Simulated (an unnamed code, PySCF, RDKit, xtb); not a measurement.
# CH6AlClGe: from the formula to a structure, part 2 of 2

Given the formula CH6AlClGe and nothing else, which arrangement of the atoms is the most stable in the gas at 200 K, and what are its properties?

xtb, the unnamed code and PySCF; isolated molecules. Earlier steps stand in the parts before.

## 11. c037a at MP2/def2-TZVPP

Input file input.yaml:

```yaml
crystal:
  periodic: [false, false, false]
  atoms:
    - {symbol: C, position_ang: [-1.775944, -0.900211, 0.758576]}
    - {symbol: Al, position_ang: [1.297097, -2.237421, -0.747305]}
    - {symbol: Cl, position_ang: [2.248279, -1.761650, 1.087871]}
    - {symbol: Ge, position_ang: [-1.103603, -1.713206, -0.898118]}
    - {symbol: H, position_ang: [-1.626130, -1.585563, 1.605476]}
    - {symbol: H, position_ang: [-2.848807, -0.674827, 0.669533]}
    - {symbol: H, position_ang: [-1.233566, 0.032566, 0.971049]}
    - {symbol: H, position_ang: [-1.381165, -0.754713, -2.078035]}
    - {symbol: H, position_ang: [-1.922803, -2.987929, -1.201439]}
    - {symbol: H, position_ang: [2.227525, -2.888776, -1.852674]}
basis:
  gaussian: {orbitals: def2-TZVPP}
correlation: {method: mp2, frozen_orbitals: {H: 0, Ge: 9, C: 1, Cl: 5, Al: 5}}
```

Launch:

```console
dft run input.yaml --threads 2 --pin off --max-ram 4350MiB --events-out events.jsonl --progress --plain --runs-dir runs
```

Output (excerpt; [...] marks lines left out):

```text
Warning: RAYON_NUM_THREADS=2 ignored (pool sized by the plan → 2); use --threads N
Functional definition: HF
  name "HF"
[...]
1457 factors; integrals over basis functions are off by at most 1.2e-3 eV
[...]
mean field -76688.70930242 eV, -2818.2580853899 hartree, gradient 2.4e-6 eV, S^2 0.000000; 0 other end points of the search recorded, 0 dependent functions left out
20 core orbitals not correlated: weight in the atoms' cores, before any rotation towards them, 1.000 or more for the frozen orbitals, at most 0.000 for the correlated occupied ones
reference -76688.70930242 eV, -2818.2580853899 hartree; 17, 17 occupied and 210, 210 virtual orbitals, 1457 factors
second order -19.22593624 eV of doubles, -0.00000000 eV of singles
Total energy: -76707.93523866 eV, -2818.9646255149 hartree
```

It took 4.5 s on 2 threads of Intel Xeon 6975P-C (Granite Rapids), shared host.

## 12. c037b at CCSD(T)/def2-SVP

Input file input.yaml:

```yaml
basis:
  gaussian:
    orbitals: def2-SVP
crystal:
  periodic: [false, false, false]
  atoms:
    - {symbol: C, position_ang: [-1.311855, -0.342125, -1.135857]}
    - {symbol: Al, position_ang: [-0.804074, -1.719007, 2.279162]}
    - {symbol: Cl, position_ang: [-1.408762, -3.121870, 3.746277]}
    - {symbol: Ge, position_ang: [-1.985473, -1.698828, 0.118069]}
    - {symbol: H, position_ang: [-1.418240, 0.666155, -0.709329]}
    - {symbol: H, position_ang: [-1.878109, -0.384829, -2.078034]}
    - {symbol: H, position_ang: [-0.248649, -0.514732, -1.358725]}
    - {symbol: H, position_ang: [-1.881327, -3.084603, -0.556241]}
    - {symbol: H, position_ang: [-3.494414, -1.455045, 0.340581]}
    - {symbol: H, position_ang: [0.393676, -0.767271, 2.699156]}
correlation:
  method: ccsd_t
  frozen_orbitals: {H: 0, Ge: 9, C: 1, Cl: 5, Al: 5}
```

Launch:

```console
dft run input.yaml --threads 2 --pin off --max-ram 4350MiB --events-out events.jsonl --progress --plain --runs-dir runs
```

Output (excerpt; [...] marks lines left out):

```text
Warning: RAYON_NUM_THREADS=2 ignored (pool sized by the plan → 2); use --threads N
[... 2 set-up lines as earlier in the session ...]
[...]
1090 factors; integrals over basis functions are off by at most 1.3e-3 eV
[...]
mean field -76673.71698456 eV, -2817.7071278707 hartree, gradient 9.1e-6 eV, S^2 0.000000; 0 other end points of the search recorded, 0 dependent functions left out
20 core orbitals not correlated: weight in the atoms' cores, before any rotation towards them, 1.000 or more for the frozen orbitals, at most 0.000 for the correlated occupied ones
reference -76673.71698456 eV, -2817.7071278707 hartree; 17, 17 occupied and 75, 75 virtual orbitals, 1090 factors
second order -15.59220616 eV of doubles, -0.00000000 eV of singles
cycle   1  -16.29353397 eV  change   -7.0e-1 eV  update   9.3e-2
[...]
cycle   8  -16.86318630 eV  change   -1.8e-5 eV  update   3.6e-5
perturbative correction -0.44355276 eV, -0.0163002634 hartree
Total energy: -76691.02372363 eV, -2818.3431388003 hartree
```

Wall time 6 s (2 threads of Intel Xeon 6975P-C (Granite Rapids), shared host).

## 13. Putting it together

Energies in kcal/mol from c037a; G adds the thermal terms to the CCSD(T)/def2-SVP + MP2/def2-TZVPP - MP2/def2-SVP energy.

| label | SMILES | spin | r2SCAN-D4/def2-SVP, relaxed | HF/def2-SVP | MP2/def2-SVP | CCSD(T)/def2-SVP + MP2/def2-TZVPP - MP2/def2-SVP | G | share at equilibrium | T1 |
| --- | --- | --- | --- | --- | --- | --- | --- | --- | --- |
| c037a | [CH3][GeH2][AlH][Cl] | singlet | 0.0 | 0.0 | 0.0 | 0.0 | 0.0 | 78.0 % | 0.010 |
| c037b | [CH3][GeH2][AlH][Cl] | singlet | 0.4 | 0.2 | 0.3 | 0.4 | 0.5 | 22.0 % | 0.010 |
| c296 | [CH3][Ge]1[H][AlH]([Cl])[H]1 ‡ | singlet | 7.9 | 16.0 | 12.2 | 9.6 | 10.7 | < 0.1 % | 0.011 |

‡ marks the bonded skeleton alone, with all bonds drawn single: no Lewis structure was assigned that passes a check against the bond lengths.

Lowest found: c037a, `[CH3][GeH2][AlH][Cl]`, a singlet of point group Cs. Bond lengths: Al2–Cl3 2.121 Å, C1–Ge4 1.964 Å, Al2–Ge4 2.462 Å, C1–H5 1.100 Å, C1–H6 1.100 Å, C1–H7 1.100 Å, Ge4–H8 1.545 Å, Ge4–H9 1.545 Å, Al2–H10 1.585 Å. Some angles: Cl3–Al2–Ge4 116.3°, C1–Ge4–Al2 111.7°, Cl3–Al2–H10 115.6°, Ge4–Al2–H10 128.1°, C1–Ge4–H8 109.0°, C1–Ge4–H9 109.0°, Al2–Ge4–H8 110.7°, Al2–Ge4–H9 110.7°, Ge4–C1–H5 110.2°, Ge4–C1–H6 110.5°.

```xyz
10

C    -1.7759   -0.9002    0.7586
Al    1.2971   -2.2374   -0.7473
Cl    2.2483   -1.7616    1.0879
Ge   -1.1036   -1.7132   -0.8981
H    -1.6261   -1.5856    1.6055
H    -2.8488   -0.6748    0.6695
H    -1.2336    0.0326    0.9710
H    -1.3812   -0.7547   -2.0780
H    -1.9228   -2.9879   -1.2014
H     2.2275   -2.8888   -1.8527
```

## 14. Density, orbitals and dipole (PBE0/def2-TZVPD)

Input file input.yaml:

```yaml
crystal:
  periodic: [false, false, false]
  atoms:
    - {symbol: C, position_ang: [-1.775944, -0.900211, 0.758576]}
    - {symbol: Al, position_ang: [1.297097, -2.237421, -0.747305]}
    - {symbol: Cl, position_ang: [2.248279, -1.761650, 1.087871]}
    - {symbol: Ge, position_ang: [-1.103603, -1.713206, -0.898118]}
    - {symbol: H, position_ang: [-1.626130, -1.585563, 1.605476]}
    - {symbol: H, position_ang: [-2.848807, -0.674827, 0.669533]}
    - {symbol: H, position_ang: [-1.233566, 0.032566, 0.971049]}
    - {symbol: H, position_ang: [-1.381165, -0.754713, -2.078035]}
    - {symbol: H, position_ang: [-1.922803, -2.987929, -1.201439]}
    - {symbol: H, position_ang: [2.227525, -2.888776, -1.852674]}
basis:
  gaussian: {orbitals: def2-TZVPD}
hamiltonian: {xc: {name: PBE0}}
output: {forces: true, orbitals: {seedname: orbitals}}
```

Launch:

```console
dft run input.yaml --threads 2 --pin off --max-ram 4350MiB --events-out events.jsonl --progress --plain --runs-dir runs
```

Output (excerpt; [...] marks lines left out):

```text
Warning: RAYON_NUM_THREADS=2 ignored (pool sized by the plan → 2); use --threads N
Functional definition: PBE0
  name "PBE0"
[...]
1508 factors; their error is unknown
[...]
mean field -76759.92711430 eV, -2820.8752917030 hartree, gradient 1.8e-5 eV, S^2 0.000000; 0 other end points of the search recorded, 0 dependent functions left out
[...]
reference -76759.92716326 eV, -2820.8752935024 hartree; 37, 37 occupied and 197, 197 virtual orbitals, 1508 factors
[...]
Atom 5 at    -2.848807    -0.674827     0.669533 Å, force     0.301060    -0.066216     0.017389 eV/Å
Atom 6 at    -1.233566     0.032566     0.971049 Å, force    -0.156037    -0.258573    -0.058437 eV/Å
Atom 7 at    -1.381165    -0.754713    -2.078035 Å, force     0.025603     0.008557    -0.018262 eV/Å
Atom 8 at    -1.922803    -2.987929    -1.201439 Å, force     0.016523    -0.027665    -0.004268 eV/Å
Atom 9 at     2.227525    -2.888776    -1.852674 Å, force    -0.020382     0.015895     0.028669 eV/Å
Dipole moment:    -0.225144     0.007775    -0.124280 e Å
```

Run time: 6.3 s. Hardware: 2 threads of Intel Xeon 6975P-C (Granite Rapids), shared host; peak memory 0.79 GiB.

## 15. Frequencies after a tight-binding relaxation (GFN2-xTB)

Input file start.xyz:

```xyz
10
c037a
C     -1.775944    -0.900211     0.758576
Al     1.297097    -2.237421    -0.747305
Cl     2.248279    -1.761650     1.087871
Ge    -1.103603    -1.713206    -0.898118
H     -1.626130    -1.585563     1.605476
H     -2.848807    -0.674827     0.669533
H     -1.233566     0.032566     0.971049
H     -1.381165    -0.754713    -2.078035
H     -1.922803    -2.987929    -1.201439
H      2.227525    -2.888776    -1.852674
```

Launch:

```console
xtb start.xyz --gfn 2 --ohess tight
```

Output (excerpt; [...] marks lines left out):

```text
[...]
         ::                     SUMMARY                     ::
         :::::::::::::::::::::::::::::::::::::::::::::::::::::
         :: total energy             -12.803697754189 Eh    ::
         :: gradient norm              0.000046976932 Eh/a0 ::
         :: HOMO-LUMO gap              4.157997561766 eV    ::
         ::.................................................::
         :: SCC energy               -12.897564128123 Eh    ::
         :: -> isotropic ES            0.027513553347 Eh    ::
         :: -> anisotropic ES          0.003828263220 Eh    ::
         :: -> anisotropic XC         -0.002285119471 Eh    ::
         :: -> dispersion             -0.005978031335 Eh    ::
         :: repulsion energy           0.093866373934 Eh    ::
         :: add. restraining           0.000000000000 Eh    ::
         :: total charge              -0.000000000000 e     ::
         :::::::::::::::::::::::::::::::::::::::::::::::::::::
[...]
          | TOTAL ENERGY              -12.803697754192 Eh   |
          | TOTAL ENTHALPY            -12.736520961907 Eh   |
          | TOTAL FREE ENERGY         -12.779923398417 Eh   |
          | GRADIENT NORM               0.000046970137 Eh/α |
[...]
```

## 16. Electronic excitations (TD-PBE0/def2-SVPD)

An in-house driver calls PySCF's response routines at TD-PBE0/def2-SVPD; it has no typed input.

Output:

```text
coarse grid: 40096 points
cycle   1  E = -2820.2904365572  dE = -6.603e-01  |g| = 4.766e-01  |ddm| = 3.401e+00
cycle   2  E = -2820.2690484393  dE =  2.139e-02  |g| = 5.594e-01  |ddm| = 1.096e+00
cycle   3  E = -2820.3369865714  dE = -6.794e-02  |g| = 3.399e-02  |ddm| = 6.319e-01
cycle   4  E = -2820.3373430243  dE = -3.565e-04  |g| = 1.348e-02  |ddm| = 6.282e-02
cycle   5  E = -2820.3373833263  dE = -4.030e-05  |g| = 3.562e-03  |ddm| = 1.613e-02
cycle   6  E = -2820.3373864203  dE = -3.094e-06  |g| = 4.449e-04  |ddm| = 5.488e-03
final grid: 80120 points
cycle   7  E = -2820.3373657990  dE = -3.443e-08  |g| = 4.489e-04  |ddm| = 3.370e-03
cycle   8  E = -2820.3373657868  dE =  1.223e-08  |g| = 5.250e-04  |ddm| = 1.278e-03
cycle   9  E = -2820.3373658572  dE = -7.043e-08  |g| = 3.078e-05  |ddm| = 6.467e-04
cycle  10  E = -2820.3373658574  dE = -2.265e-10  |g| = 3.812e-06  |ddm| = 4.213e-05
converged SCF energy = -2820.3373658574

Static polarisability (au): isotropic 89.785, principal 72.069 92.321 104.966

Singlet excitations
state   eV       nm        f      main configurations
  1   4.3922    282.3   0.00572   H->L 0.99
  2   5.9259    209.2   0.04127   H->L+1 0.91
  3   6.0170    206.1   0.00032   H-1->L 0.88, H-3->L 0.11
  4   6.1610    201.2   0.01271   H-3->L 0.88, H-1->L 0.11
  5   6.4295    192.8   0.06373   H-2->L 0.86
  6   6.5843    188.3   0.01683   H-4->L 0.91
  7   6.6412    186.7   0.01211   H-5->L 0.98
  8   6.7289    184.3   0.25359   H->L+2 0.83

Triplet excitations (Tamm-Dancoff, eV): 3.7571 5.3127 5.6588
```

The roots found:

| excited state | energy (eV) | strength |
| --- | --- | --- |
| 1 | 4.392 | 0.0057 |
| 2 | 5.926 | 0.0413 |
| 3 | 6.017 | 0.0003 |
| 4 | 6.161 | 0.0127 |
| 5 | 6.429 | 0.0637 |
| 6 | 6.584 | 0.0168 |
| 7 | 6.641 | 0.0121 |
| 8 | 6.729 | 0.2536 |

## 17. NMR shieldings (GIAO PBE0/pcSseg-1)

An in-house driver calls PySCF's response routines at GIAO PBE0/pcSseg-1; it has no typed input.

Output:

```text
coarse grid: 40096 points
cycle   1  E = -2820.5119275222  dE = -7.030e-01  |g| = 8.908e-01  |ddm| = 2.873e+00
cycle   2  E = -2820.4764423597  dE =  3.549e-02  |g| = 9.179e-01  |ddm| = 1.058e+00
cycle   3  E = -2820.5838685557  dE = -1.074e-01  |g| = 9.327e-02  |ddm| = 6.926e-01
cycle   4  E = -2820.5857390944  dE = -1.871e-03  |g| = 2.427e-02  |ddm| = 1.075e-01
cycle   5  E = -2820.5858850851  dE = -1.460e-04  |g| = 5.509e-03  |ddm| = 2.278e-02
cycle   6  E = -2820.5858917719  dE = -6.687e-06  |g| = 9.311e-04  |ddm| = 6.242e-03
final grid: 80120 points
cycle   7  E = -2820.5858967183  dE = -4.157e-08  |g| = 1.021e-03  |ddm| = 2.597e-03
cycle   8  E = -2820.5858966631  dE =  5.521e-08  |g| = 1.310e-03  |ddm| = 2.359e-03
cycle   9  E = -2820.5858969483  dE = -2.852e-07  |g| = 8.873e-05  |ddm| = 1.109e-03
cycle  10  E = -2820.5858969502  dE = -1.909e-09  |g| = 9.017e-06  |ddm| = 1.170e-04
cycle  11  E = -2820.5858969502  dE = -6.366e-12  |g| = 2.162e-06  |ddm| = 1.085e-05
converged SCF energy = -2820.5858969502

GIAO shielding tensors (ppm)
atom      isotropic    diamagn.    paramagn.     s11        s22        s33       span
  0 C      193.210     251.618     -58.408    188.638    193.550    197.443      8.805
  1 Al     287.257     793.812    -506.556    148.840    342.360    370.570    221.729
  2 Cl     819.803    1149.063    -329.261    545.890    873.762   1039.755    493.865
  3 Ge    1623.072    2758.586   -1135.514   1533.622   1567.368   1768.226    234.604
  4 H       30.948      29.776       1.171     25.868     28.390     38.585     12.717
  5 H       30.768      28.992       1.776     24.893     27.757     39.655     14.762
  6 H       30.952      32.740      -1.788     25.882     28.382     38.592     12.710
  7 H       27.729      29.576      -1.847     21.634     22.728     38.825     17.190
  8 H       27.730      28.118      -0.388     21.642     22.727     38.821     17.179
  9 H       25.557      26.475      -0.918     22.071     23.248     31.351      9.280
```

Isotropic shieldings, averaged over atoms that the bond graph makes equivalent (absolute, not shifts):

| atoms | shielding (ppm) |
| --- | --- |
| C1 | 193.2 |
| Al2 | 287.3 |
| Cl3 | 819.8 |
| Ge4 | 1623.1 |
| H5, H6, H7 | 30.89 |
| H8, H9 | 27.73 |
| H10 | 25.56 |

## 18. The cation at the same geometry (PBE0/def2-TZVPD)

input.yaml: that of step 14 with these lines changed.

```diff
@@ -15,3 +15,4 @@
   gaussian: {orbitals: def2-TZVPD}
+total_charge: 1
+magnetization: {spin_polarized: true, initial_magnetization: 1}
 hamiltonian: {xc: {name: PBE0}}
-output: {forces: true, orbitals: {seedname: orbitals}}
```

Launch:

```console
dft run input.yaml --threads 2 --pin off --max-ram 4350MiB --events-out events.jsonl --progress --plain --runs-dir runs
```

Output (excerpt; [...] marks lines left out):

```text
Warning: RAYON_NUM_THREADS=2 ignored (pool sized by the plan → 2); use --threads N
[... 2 set-up lines as earlier in the session ...]
[...]
1508 factors; their error is unknown
[...]
mean field -76750.51494125 eV, -2820.5294007233 hartree, gradient 4.6e-5 eV, S^2 0.757477; 2 other end points of the search recorded, 0 dependent functions left out
reference -76750.51498449 eV, -2820.5294023125 hartree; 37, 36 occupied and 197, 198 virtual orbitals, 1508 factors
Total energy: -76750.51498449 eV, -2820.5294023125 hartree
```

Wall time 11 s (2 threads of Intel Xeon 6975P-C (Granite Rapids), shared host); peak memory 0.99 GiB.

Difference from the parent: 9.41 eV.

## 19. The anion at the same geometry (PBE0/def2-TZVPD)

input.yaml: that of step 18 with these lines changed.

```diff
@@ -15,4 +15,5 @@
   gaussian: {orbitals: def2-TZVPD}
-total_charge: 1
 magnetization: {spin_polarized: true, initial_magnetization: 1}
-hamiltonian: {xc: {name: PBE0}}
+scf: {lower_state_search: "off"}
+hamiltonian: {xc: pbe0}
+total_charge: -1
```

Launch:

```console
dft run input.yaml --threads 2 --pin off --max-ram 4350MiB --events-out events.jsonl --progress --plain --runs-dir runs
```

Output (excerpt; [...] marks lines left out):

```text
Warning: RAYON_NUM_THREADS=2 ignored (pool sized by the plan → 2); use --threads N
[... 2 set-up lines as earlier in the session ...]
[...]
1508 factors; their error is unknown
[...]
mean field -76760.35671134 eV, -2820.8910791033 hartree, gradient 5.9e-6 eV, S^2 0.757116; 0 other end points of the search recorded, 0 dependent functions left out
reference -76760.35676298 eV, -2820.8910810009 hartree; 38, 37 occupied and 196, 197 virtual orbitals, 1508 factors
Total energy: -76760.35676298 eV, -2820.8910810009 hartree
Checks for a lower state left out: stability, starts, cluster_reference, orbital_swaps, neighbouring_geometries, increment
```

Wall time 6.3 s (2 threads of Intel Xeon 6975P-C (Granite Rapids), shared host); peak memory 0.86 GiB.

Parent less the species with the added electron: 0.43 eV.

## 20. The triplet at the same geometry (PBE0/def2-TZVPD)

input.yaml: that of step 19 with these lines changed.

```diff
@@ -14,6 +14,8 @@
 basis:
-  gaussian: {orbitals: def2-TZVPD}
-magnetization: {spin_polarized: true, initial_magnetization: 1}
-scf: {lower_state_search: "off"}
-hamiltonian: {xc: pbe0}
-total_charge: -1
+  gaussian:
+    orbitals: def2-TZVPD
+magnetization:
+  spin_polarized: true
+  initial_magnetization: 2
+hamiltonian:
+  xc: pbe0
```

Launch:

```console
dft run input.yaml --threads 2 --pin off --max-ram 4350MiB --events-out events.jsonl --progress --plain --runs-dir runs
```

Output (excerpt; [...] marks lines left out):

```text
Warning: RAYON_NUM_THREADS=2 ignored (pool sized by the plan → 2); use --threads N
[... 2 set-up lines as earlier in the session ...]
[...]
1508 factors; their error is unknown
[...]
mean field -76756.15473126 eV, -2820.7366591836 hartree, gradient 4.7e-5 eV, S^2 2.004439; 0 other end points of the search recorded, 0 dependent functions left out
reference -76756.15478103 eV, -2820.7366610125 hartree; 38, 36 occupied and 196, 198 virtual orbitals, 1508 factors
Total energy: -76756.15478103 eV, -2820.7366610125 hartree
```

Run time: 9.6 s. Hardware: 2 threads of Intel Xeon 6975P-C (Granite Rapids), shared host; peak memory 0.99 GiB.

It lies 3.77 eV above the singlet.

## 21. Results

The summary covers parts 1 to 2.

| quantity | value |
| --- | --- |
| lowest structure found | [CH3][GeH2][AlH][Cl], singlet, Cs |
| next finalist | [CH3][GeH2][AlH][Cl], singlet, 0.5 kcal/mol higher in G |
| share at equilibrium, among the finalists | 78.0 % |
| funnel | 55 starts, 50 minima at GFN2-xTB, 15 screening runs, 1 rescued, 6 relaxed, 3 ranked |
| harmonic wavenumbers, lowest and highest (r2SCAN-D4/def2-SVP) | 17 and 3165 cm⁻¹ |
| rotational constants, same geometry | 0.1658, 0.03961, 0.03254 cm⁻¹ |
| dipole moment (PBE0/def2-TZVPD) | 1.24 D |
| HOMO energy (PBE0/def2-TZVPD) | -7.55 eV |
| LUMO energy (PBE0/def2-TZVPD) | -1.88 eV |
| HOMO–LUMO gap (PBE0/def2-TZVPD) | 5.67 eV |
| lowest excitation (TD-PBE0/def2-SVPD) | 4.39 eV (f = 0.006) |
| strongest of the states computed, same level | 6.73 eV (f = 0.254) |
| lowest triplet excitation, same level, Tamm-Dancoff | 3.76 eV |
| vertical ionisation energy | 9.41 eV |
| vertical electron affinity | 0.43 eV |
| vertical triplet less singlet | +3.77 eV |

**Reading.** The search ends on `[CH3][GeH2][AlH][Cl]`. The next finalist is drawn with the same bonds. At 0.5 kcal/mol the two aren't resolved. r2SCAN-D4/def2-SVP, relaxed, HF/def2-SVP and MP2/def2-SVP already put its bonding pattern lowest among the structures in one piece. 4 minima inside the window were never screened. The search is not exhaustive (a finite list of starts, one conformer a finalist), so a lower isomer can't be ruled out. Patterns outside the rules of the enumeration were met only by chance. The lowest isomer need not be the one that is made and kept in a bottle, which depends on barriers.
